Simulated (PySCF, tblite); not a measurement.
# C₃H₃F₃O: changes of charge, electronic excitations, EPR parameters

What do calculations give for the changes of charge, electronic excitations, EPR parameters of C₃H₃F₃O (`CC(=O)C(F)(F)F`)?

Computed with tblite 0.8.0 and PySCF 2.14.0 and routines of our own; the level stands in each step. Atoms count from 0.

## 1. The starting structure

10 atoms, charge 0, multiplicity 1; geometry from: start built from the parent or by distance geometry.

## 2. Relaxing the molecule with GFN2-xTB

What the job is given:

```
{"job": {"kind": "relax", "xc": "GFN2-xTB", "basis": "xTB"}, "charge": 0, "multiplicity": 1}
C      1.271200     0.028700    -0.423700
C      0.143800    -0.042600     0.583700
O      0.429400    -0.136200     1.805000
C     -1.271000    -0.024800     0.101500
F     -1.374000    -1.163200    -0.699900
F     -2.162100    -0.063900     1.151800
F     -1.517500     1.134900    -0.612100
H      1.869600     0.948200    -0.122600
H      1.841900    -0.904600    -0.407600
H      0.786400     0.232800    -1.421400
```

The run is started by

```bash
OMP_NUM_THREADS=1 python redox_run.py task.json out
```

One launch serves the whole session: the jobs run in the order shown.

The program printed:

```text
step      E/eV     max force
  0    -712.26795    5.371
  1    -712.51479    6.142
  2    -712.74130    1.091
  3    -712.79465    0.766
  4    -712.83151    0.329
  5    -712.83753    0.275
  6    -712.84697    0.156
  7    -712.84851    0.152
  8    -712.85065    0.112
  9    -712.85168    0.095
 10    -712.85246    0.066
 11    -712.85279    0.048
 12    -712.85301    0.048
 13    -712.85315    0.034
 14    -712.85326    0.031
 15    -712.85335    0.027
 16    -712.85346    0.028
 17    -712.85358    0.028
 18    -712.85368    0.023
 19    -712.85374    0.021
 20    -712.85378    0.018
 21    -712.85383    0.020
 22    -712.85388    0.021
 23    -712.85393    0.022
 24    -712.85396    0.020
 25    -712.85399    0.016
 26    -712.85402    0.018
 27    -712.85406    0.017
 28    -712.85409    0.018
 29    -712.85413    0.020
 30    -712.85417    0.025
 31    -712.85424    0.030
 32    -712.85432    0.030
 33    -712.85443    0.030
 34    -712.85460    0.042
 35    -712.85481    0.047
 36    -712.85506    0.046
 37    -712.85528    0.042
 38    -712.85555    0.045
 39    -712.85604    0.081
 40    -712.85700    0.153
 41    -712.85843    0.219
 42    -712.85662    0.402
 43    -712.86261    0.125
 44    -712.86427    0.102
 45    -712.86603    0.356
 46    -712.86818    0.126
 47    -712.86948    0.106
 48    -712.87095    0.447
 49    -712.87346    0.055
 50    -712.87430    0.065
 51    -712.87470    0.279
 52    -712.87559    0.103
 53    -712.87599    0.070
 54    -712.87666    0.055
 55    -712.87685    0.042
 56    -712.87715    0.038
 57    -712.87738    0.051
 58    -712.87751    0.027
 59    -712.87758    0.048
 60    -712.87764    0.026
 61    -712.87769    0.025
 62    -712.87775    0.025
 63    -712.87805    0.050
 64    -712.87829    0.073
 65    -712.87876    0.103
 66    -712.87963    0.121
 67    -712.88123    0.151
 68    -712.88283    0.145
 69    -712.88447    0.098
 70    -712.88512    0.106
 71    -712.88447    0.240
 72    -712.88643    0.137
 73    -712.88749    0.091
 74    -712.88838    0.095
 75    -712.88940    0.125
 76    -712.89018    0.068
 77    -712.89059    0.052
 78    -712.89090    0.044
 79    -712.89122    0.045
 80    -712.89153    0.043
 81    -712.89181    0.049
 82    -712.89198    0.057
 83    -712.89189    0.071
 84    -712.89210    0.013
 85    -712.89212    0.022
 86    -712.89215    0.017
 87    -712.89219    0.014
 88    -712.89221    0.010
 89    -712.89223    0.009
```

Along the way: (not every step is listed)

```
step  energy from step 0 (eV)  largest force (eV/Å)
   0                   0.0000                5.3706
   1                  -0.2468                6.1421
   2                  -0.4733                1.0911
   3                  -0.5267                0.7656
   4                  -0.5636                0.3287
   5                  -0.5696                0.2750
   6                  -0.5790                0.1560
   7                  -0.5806                0.1515
   8                  -0.5827                0.1122
  15                  -0.5854                0.0275
  22                  -0.5859                0.0211
  29                  -0.5862                0.0197
  36                  -0.5871                0.0457
  43                  -0.5947                0.1255
  50                  -0.6063                0.0653
  57                  -0.6094                0.0506
  64                  -0.6103                0.0730
  71                  -0.6165                0.2400
  78                  -0.6229                0.0436
  84                  -0.6241                0.0127
  85                  -0.6242                0.0221
  86                  -0.6242                0.0166
  87                  -0.6242                0.0139
  88                  -0.6243                0.0103
  89                  -0.6243                0.0093
```

Distances of close pairs at the start and the end, largest changes first:

```
 bond  before (Å)  after (Å)  change (Å)
C1–C3       1.495      1.564      +0.069
C1–O2       1.258      1.194      -0.064
C3–F4       1.396      1.344      -0.052
C0–H7       1.138      1.086      -0.052
C3–F5       1.378      1.328      -0.050
C3–F6       1.384      1.344      -0.040
C0–H9       1.128      1.090      -0.038
C0–C1       1.514      1.489      -0.024
```

The final coordinates are the input of the step that follows.

## 3. Infrared spectrum with GFN2-xTB

What the job is given:

```
{"job": {"kind": "ir", "xc": "GFN2-xTB", "basis": "xTB"}, "charge": 0, "multiplicity": 1}
C      1.233868     0.110816    -0.411912
C      0.212864     0.118850     0.672527
O      0.391520     0.299334     1.838766
C     -1.228003    -0.146383     0.125304
F     -1.288884    -1.329585    -0.508688
F     -2.152501    -0.152594     1.079128
F     -1.576137     0.789509    -0.774049
H      2.220441     0.295304     0.003002
H      1.215506    -0.852499    -0.921639
H      0.989091     0.876556    -1.147494
```

The program printed:

```text
mode    cm-1     km/mol
  1      35.0      6.53
  2     123.1      0.90
  3     189.7      6.22
  4     211.8      2.60
  5     334.2      5.09
  6     394.9      9.48
  7     442.3     12.58
  8     509.7     17.55
  9     590.9      0.25
 10     591.3     45.61
 11     713.7      0.43
 12     985.9     80.45
 13     990.5     29.54
 14    1054.3    226.58
 15    1075.9    167.00
 16    1116.1    282.35
 17    1187.1      2.98
 18    1358.4     66.33
 19    1426.6     21.72
 20    1426.8     25.91
 21    1823.4    311.30
 22    3009.8      0.16
 23    3022.4      1.30
 24    3067.9      2.22
ZPE 153.610  H(298)-E 175.326  G(298)-E 70.694 kJ/mol  S 350.94 J/(mol K)
```

Which atoms move in the most intense modes:

```
cm⁻¹  km/mol                               atoms
 591    45.6  C0 19 %, O2 17 %, F6 15 %, C1 13 %
 986    80.5  H9 27 %, C1 21 %, H8 20 %, C0 16 %
 990    29.5  C0 28 %, H8 20 %, C1 13 %, H9 13 %
1054   226.6           C3 68 %, F6 12 %, F4 11 %
1076   167.0           C3 46 %, H7 13 %, C1 12 %
1116   282.4                    C3 61 %, F5 16 %
1358    66.3  H8 34 %, H9 34 %, C0 19 %, H7 13 %
1823   311.3                    C1 61 %, O2 38 %
```

## 4. Geometry optimisation at PBE0-D3(BJ)/def2-SVP

Settings changed since step 3:

```diff
@@ -1,2 +1,2 @@
-{"job": {"kind": "ir", "xc": "GFN2-xTB", "basis": "xTB"}, "charge": 0, "multiplicity": 1}
+{"job": {"xc": "PBE0", "basis": "def2-SVP", "d3": "d3bj", "grid": 1, "kind": "geom"}, "charge": 0, "multiplicity": 1}
 C      1.233868     0.110816    -0.411912
```

The program printed:

```text
step   0  E = -490.01456903  max force = 0.015411
step   1  E = -490.01530686  max force = 0.008652
step   2  E = -490.01568945  max force = 0.003477
step   3  E = -490.01575641  max force = 0.001363
step   4  E = -490.01576635  max force = 0.000903
step   5  E = -490.01578614  max force = 0.000440
step   6  E = -490.01580594  max force = 0.001653
step   7  E = -490.01582108  max force = 0.003532
step   8  E = -490.01584954  max force = 0.002601
step   9  E = -490.01587221  max force = 0.000147
step  10  E = -490.01587225  max force = 0.000142
optimisation converged
```

Run time: 29 s. Hardware: 1 thread of AMD EPYC 9R45, shared host; peak memory 0.48 GiB.

The steps of the relaxation:

```
step  energy from step 0 (eV)  largest force component (eV/Å)
   0                   0.0000                          0.7925
   1                  -0.0201                          0.4449
   2                  -0.0305                          0.1788
   3                  -0.0323                          0.0701
   4                  -0.0326                          0.0464
   5                  -0.0331                          0.0226
   6                  -0.0337                          0.0850
   7                  -0.0341                          0.1816
   8                  -0.0348                          0.1337
   9                  -0.0355                          0.0076
  10                  -0.0355                          0.0073
```

Close pairs (by a distance rule), those that changed most:

```
 bond  before (Å)  after (Å)  change (Å)
C1–C3       1.564      1.546      -0.018
C3–F5       1.328      1.317      -0.011
C0–H9       1.090      1.101      +0.011
C0–H8       1.090      1.101      +0.011
C0–H7       1.086      1.096      +0.010
C0–C1       1.489      1.497      +0.007
C3–F6       1.344      1.337      -0.007
C3–F4       1.344      1.337      -0.007
```

The final coordinates are the input of the step that follows.

```
                         at the end point                value
  point group (found at 0.08 Å tolerance)                   Cs
rotational constants (GHz, main isotopes)  3.680, 2.477, 2.025
                        dipole moment (D)                 2.49
```

## 5. Harmonic vibrations (C₃H₃F₃O): PBE0-D3(BJ)/def2-SVP

What the job is given:

```
{"job": {"xc": "PBE0", "basis": "def2-SVP", "d3": "d3bj", "grid": 2, "kind": "hessian"}, "charge": 0, "multiplicity": 1}
C      1.229105     0.155750    -0.445921
C      0.186587     0.170992     0.628021
O      0.373081     0.447121     1.779378
C     -1.236872    -0.212874     0.161411
F     -1.226597    -1.448849    -0.348775
F     -2.106945    -0.169957     1.149336
F     -1.639127     0.622592    -0.801760
H      2.196953     0.447790    -0.022168
H      1.294136    -0.850504    -0.888013
H      0.942789     0.843594    -1.256289
```

The program printed:

```text
coarse grid: 9464 points
cycle   1  E = -489.6909002297  dE =  1.179e+00  |g| = 1.164e+00  |ddm| = 3.376e+00
cycle   2  E = -488.9769663227  dE =  7.139e-01  |g| = 2.291e+00  |ddm| = 2.955e+00
cycle   3  E = -489.9325858196  dE = -9.556e-01  |g| = 2.612e-01  |ddm| = 2.240e+00
cycle   4  E = -489.9433930457  dE = -1.081e-02  |g| = 1.220e-01  |ddm| = 3.007e-01
cycle   5  E = -489.9460471453  dE = -2.654e-03  |g| = 1.440e-02  |ddm| = 1.084e-01
cycle   6  E = -489.9460919684  dE = -4.482e-05  |g| = 4.952e-03  |ddm| = 1.573e-02
cycle   7  E = -489.9460967919  dE = -4.823e-06  |g| = 1.283e-03  |ddm| = 5.599e-03
final grid: 95760 points
cycle   8  E = -490.0157540458  dE = -9.245e-06  |g| = 1.180e-02  |ddm| = 1.968e-02
cycle   9  E = -490.0156783969  dE =  7.565e-05  |g| = 2.307e-02  |ddm| = 2.689e-02
cycle  10  E = -490.0157810010  dE = -1.026e-04  |g| = 1.808e-03  |ddm| = 1.901e-02
cycle  11  E = -490.0157816644  dE = -6.634e-07  |g| = 1.458e-04  |ddm| = 1.590e-03
cycle  12  E = -490.0157816664  dE = -2.032e-09  |g| = 9.325e-05  |ddm| = 1.719e-04
cycle  13  E = -490.0157816680  dE = -1.570e-09  |g| = 1.386e-05  |ddm| = 7.973e-05
cycle  14  E = -490.0157816680  dE = -4.343e-11  |g| = 3.333e-06  |ddm| = 1.939e-05
converged SCF energy = -490.0157816680

mode    cm-1
  1      36.9
  2     124.5
  3     229.9
  4     232.9
  5     366.7
  6     430.9
  7     507.0
  8     572.5
  9     630.0
 10     635.4
 11     794.0
 12     971.3
 13    1028.6
 14    1147.1
 15    1228.1
 16    1296.4
 17    1347.7
 18    1407.7
 19    1433.2
 20    1433.7
 21    1915.7
 22    3069.7
 23    3161.2
 24    3212.1
ZPE 162.771  H(298)-E 183.486  G(298)-E 80.756 kJ/mol  S 344.56 J/(mol K)
```

Run time: 95 s. Hardware: 1 thread of AMD EPYC 9R45, shared host; peak memory 1.6 GiB.

Zero-point energy 162.77 kJ/mol (xTB gave 153.61).

## 6. Single point (C3H3F3O): wB97X-D3(BJ)/ma-def2-TZVP

Geometry: PBE0-D3(BJ)/def2-SVP.

Settings changed since step 5:

```diff
@@ -1,2 +1,2 @@
-{"job": {"xc": "PBE0", "basis": "def2-SVP", "d3": "d3bj", "grid": 2, "kind": "hessian"}, "charge": 0, "multiplicity": 1}
+{"job": {"kind": "sp", "xc": "wB97X", "basis": "ma-def2-TZVP", "d3": "d3bj", "grid": 2}, "charge": 0, "multiplicity": 1}
 C      1.229105     0.155750    -0.445921
```

The program printed:

```text
coarse grid: 9464 points
cycle   1  E = -490.8651976880  dE =  1.411e+00  |g| = 1.278e+00  |ddm| = 2.357e+00
cycle   2  E = -490.6414928521  dE =  2.237e-01  |g| = 1.816e+00  |ddm| = 1.670e+00
cycle   3  E = -491.1646788508  dE = -5.232e-01  |g| = 1.388e-01  |ddm| = 9.628e-01
cycle   4  E = -491.1671891258  dE = -2.510e-03  |g| = 8.288e-02  |ddm| = 1.144e-01
cycle   5  E = -491.1683136881  dE = -1.125e-03  |g| = 1.195e-02  |ddm| = 5.752e-02
cycle   6  E = -491.1683554732  dE = -4.179e-05  |g| = 4.379e-03  |ddm| = 1.687e-02
cycle   7  E = -491.1683624254  dE = -6.952e-06  |g| = 1.405e-03  |ddm| = 8.463e-03
final grid: 95760 points
cycle   8  E = -491.1721461527  dE = -7.536e-05  |g| = 8.620e-03  |ddm| = 4.553e-02
cycle   9  E = -491.1721439951  dE =  2.158e-06  |g| = 9.217e-03  |ddm| = 7.837e-03
cycle  10  E = -491.1721559615  dE = -1.197e-05  |g| = 9.681e-04  |ddm| = 4.718e-03
cycle  11  E = -491.1721560932  dE = -1.316e-07  |g| = 4.281e-04  |ddm| = 6.036e-04
cycle  12  E = -491.1721561207  dE = -2.751e-08  |g| = 7.331e-05  |ddm| = 3.408e-04
cycle  13  E = -491.1721561219  dE = -1.242e-09  |g| = 1.830e-05  |ddm| = 8.094e-05
converged SCF energy = -491.1721561219
```

Run time: 10 s. Hardware: 1 thread of AMD EPYC 9R45, shared host; peak memory 1.1 GiB.

## 7. Single point (C3H3F3O+ (doublet)): wB97X-D3(BJ)/ma-def2-TZVP

Geometry: PBE0-D3(BJ)/def2-SVP, that of another charge or spin state.

Settings changed since step 6:

```diff
@@ -1,2 +1,2 @@
-{"job": {"kind": "sp", "xc": "wB97X", "basis": "ma-def2-TZVP", "d3": "d3bj", "grid": 2}, "charge": 0, "multiplicity": 1}
+{"job": {"kind": "sp", "xc": "wB97X", "basis": "ma-def2-TZVP", "d3": "d3bj", "grid": 2}, "charge": 1, "multiplicity": 2}
 C      1.229105     0.155750    -0.445921
```

The program printed:

```text
final grid: 95760 points
cycle   1  E = -490.6925399465  dE =  6.645e-04  |g| = 4.816e-01  |ddm| = 5.641e-01
cycle   2  E = -490.6176422550  dE =  7.490e-02  |g| = 6.574e-01  |ddm| = 5.319e-01
cycle   3  E = -490.7690667514  dE = -1.514e-01  |g| = 6.103e-02  |ddm| = 3.251e-01
cycle   4  E = -490.7708370101  dE = -1.770e-03  |g| = 2.285e-02  |ddm| = 5.014e-02
cycle   5  E = -490.7712692168  dE = -4.322e-04  |g| = 1.324e-02  |ddm| = 2.047e-02
cycle   6  E = -490.7714984207  dE = -2.292e-04  |g| = 6.521e-03  |ddm| = 1.609e-02
cycle   7  E = -490.7716441036  dE = -1.457e-04  |g| = 2.024e-03  |ddm| = 2.142e-02
cycle   8  E = -490.7716578930  dE = -1.379e-05  |g| = 1.139e-03  |ddm| = 6.377e-03
cycle   9  E = -490.7716600949  dE = -2.202e-06  |g| = 4.879e-04  |ddm| = 2.484e-03
cycle  10  E = -490.7716604512  dE = -3.562e-07  |g| = 2.289e-04  |ddm| = 9.002e-04
cycle  11  E = -490.7716605476  dE = -9.646e-08  |g| = 1.099e-04  |ddm| = 4.538e-04
cycle  12  E = -490.7716605695  dE = -2.189e-08  |g| = 8.187e-05  |ddm| = 2.336e-04
cycle  13  E = -490.7716605811  dE = -1.158e-08  |g| = 2.361e-05  |ddm| = 1.984e-04
cycle  14  E = -490.7716605820  dE = -9.315e-10  |g| = 1.408e-05  |ddm| = 3.976e-05
converged SCF energy = -490.7716605820
```

It took 23 s on 1 thread of AMD EPYC 9R45, shared host; peak memory 1.3 GiB.

(Continued in part 2 of 3.)
